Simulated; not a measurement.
# B6Ir: a trial structure relaxed, part 3 of 4

The task: take a trial cell of B6Ir to zero force and stress.

DFT PBE, scalar-relativistic, plane waves, PAW. The steps go on from the part before.

## Step 4: Coarse relaxation, continued

The end of the coarse run is made exact in the group found at a tolerance of 0.06 Å and reduced to its primitive cell.

Contents of input.yaml:

```yaml
crystal:
  lattice:
    - [4.8490665424, 0.0, 0.0]
    - [-2.4245332712, 4.1994148104, 0.0]
    - [0.0, 0.0, 3.1767206834]
  atoms:
    - { symbol: B, position: [0.5, 0.0, 0.0] }
    - { symbol: B, position: [0.0, 0.5, 0.0] }
    - { symbol: B, position: [0.5, 0.5, 0.0] }
    - { symbol: B, position: [0.5, 0.0, 0.5] }
    - { symbol: B, position: [0.0, 0.5, 0.5] }
    - { symbol: B, position: [0.5, 0.5, 0.5] }
    - { symbol: Ir, position: [0.0, 0.0, 0.0] }
basis:
  ecutwfc: 420
kpoints:
  mp_grid: { grid: [6, 6, 6] }
hamiltonian:
  xc: pbe
scf:
  occupations: { method: gaussian, width: 0.1 }
  lower_state_search: "off"
output:
  forces: true
  stress: true
  eigenvalues: true
relax:
  adjacent_minimum: "off"
  f_tol: 0.04
  max_steps: 70
  cell: { stress_tol: 0.4 }
```

Started as:

```
dft run input.yaml --threads 1 --pin off --max-ram 2560MiB --backend cpu --events-out ev --progress --plain --runs-dir out
```

Standard output (excerpt; [...] marks lines left out):

```text
Warning: RAYON_NUM_THREADS=1 ignored (pool sized by the plan → 1); use --threads N
[...]
Pseudopotentials: kind: paw
Pseudopotential: B, paw, valence charge 3, recommended cutoff 420 eV (normal), B.paw
Pseudopotential: Ir, paw, valence charge 17, recommended cutoff 420 eV (normal), Ir.paw
Functional definition: PBE
[...]
Crystal: 7 atoms, lattice volume = 64.688 Å³
[...]
  cell:  # Å, volume = 64.2032 Å³
    - [4.822964230168592, 0.0, 0.0]
    - [-2.411482115084296, 4.17680954486966, 0.0]
    - [0.0, 0.0, 3.1871154415496337]
  atoms:
    - { symbol: B, position: [0.5, -2.4159375227962346e-35, 0.0] }
    - { symbol: B, position: [0.0, 0.5, 0.0] }
    - { symbol: B, position: [0.5, 0.5, 0.0] }
    - { symbol: B, position: [0.5, 2.45688561640295e-35, 0.5] }
    - { symbol: B, position: [0.0, 0.5, 0.5] }
    - { symbol: B, position: [0.5, 0.5, 0.5] }
    - { symbol: Ir, position: [1.8210389998570792e-35, -6.961175913141692e-36, 0.0] }
```

Run time: 21 s. Hardware: 1 thread of Intel Xeon at 2.50GHz (Skylake/Cascade Lake), shared host; peak memory 0.38 GiB.

Relaxation path:

```
step  E - E(step 1) (eV/cell)  largest force component (eV/Å)  pressure (GPa)  volume (Å³)
   1                   0.0000                          0.0000           -0.23        64.69
   2                  -0.0060                          0.0000            0.45        64.10
   3                  -0.0061                          0.0000           -0.01        64.20
   4                  -0.0055                          0.0000           -0.01        64.20
```

Step 1 is the start. Step 4 repeats the geometry before it on a plane-wave basis chosen anew for that cell, so its energy need not be comparable with the rows above.

|  | before | after | change |
| --- | --- | --- | --- |
| a (Å) | 4.849 | 4.823 | -0.5 % |
| b (Å) | 4.849 | 4.823 | -0.5 % |
| c (Å) | 3.177 | 3.187 | +0.3 % |
| volume (Å³/atom) | 9.24 | 9.17 | -0.7 % |
| shortest distance (Å) | 1.588 | 1.594 | +0.3 % |
| space group (0.01 Å) | P6/mmm | P6/mmm | same |

The run keeps the 24 symmetry operations of the start, so it could not have lowered the symmetry.

## Step 5: Spin check on a coarse mesh

Contents of input.yaml:

```yaml
crystal:
  lattice:
    - [4.8229642302, 0.0, 0.0]
    - [-2.4114821151, 4.1768095449, 0.0]
    - [0.0, 0.0, 3.1871154415]
  atoms:
    - { symbol: B, position: [0.5, 0.0, 0.0] }
    - { symbol: B, position: [0.0, 0.5, 0.0] }
    - { symbol: B, position: [0.5, 0.5, 0.0] }
    - { symbol: B, position: [0.5, 0.0, 0.5] }
    - { symbol: B, position: [0.0, 0.5, 0.5] }
    - { symbol: B, position: [0.5, 0.5, 0.5] }
    - { symbol: Ir, position: [0.0, 0.0, 0.0], spin: 1.0 }
basis:
  ecutwfc: 420
kpoints:
  mp_grid: { grid: [6, 6, 6] }
hamiltonian:
  xc: pbe
scf:
  occupations: { method: gaussian, width: 0.1 }
  lower_state_search: "off"
output:
  forces: true
  stress: true
  eigenvalues: true
  populations: true
magnetization:
  spin_polarized: true
```

Started as:

```
dft run input.yaml --threads 1 --pin off --max-ram 2560MiB --backend cpu --events-out ev --progress --plain --runs-dir out
```

Standard output (excerpt; [...] marks lines left out):

```text
[...]
SCF converged after 18 iterations
Magnetization: -0.0000 μB (17.5000 up, 17.5000 down)
Absolute magnetization: 0.0000 μB (∫|ρ↑−ρ↓|, with the PAW one-centre terms)
Spin contamination: 0.0000 ħ² per cell (⟨S²⟩ above its minimum at these occupations)
[...]
Free energy (F): -12863.757087 eV
[...]
E sigma→0 (E₀):  -12863.751564 eV
Entropy (-TS):   -0.011046 eV (-1.578 meV/atom)
Fermi energy:    11.962038 eV
[...]
  P = ⅓ Tr σ = -0.0125 GPa (-0.125 kbar)
--- Band table (eV; the first three rows and the last of 56) ---
[... band rows left out ...]
[...]
--- Löwdin populations: 7 sites ---
  site symbol       q [e]    m [muB]
     0      B      3.1742    -0.0000
     1      B      3.1742    -0.0000
     2      B      3.1742    -0.0000
     3      B      3.0289     0.0000
     4      B      3.0289     0.0000
     5      B      3.0289     0.0000
     6     Ir     16.2458    -0.0000
  spilling = 0.004137 (of n_electrons = 35.000000)
```

It took 21 s on 1 thread of Intel Xeon at 2.50GHz (Skylake/Cascade Lake), shared host; peak memory 0.4 GiB.

Per atom:

| atom | Löwdin electrons |
| --- | --- |
| B1 | 3.17 |
| B2 | 3.17 |
| B3 | 3.17 |
| B4 | 3.03 |
| B5 | 3.03 |
| B6 | 3.03 |
| Ir7 | 16.25 |

The same cell is solved with trial moments on Ir. The largest site moment that stays is 0.00 μB and the cell's total 0.00 μB. The workflow keeps spin only above 0.25 μB on a site, so the next run goes without spin.

(Continued in part 4 of 4.)
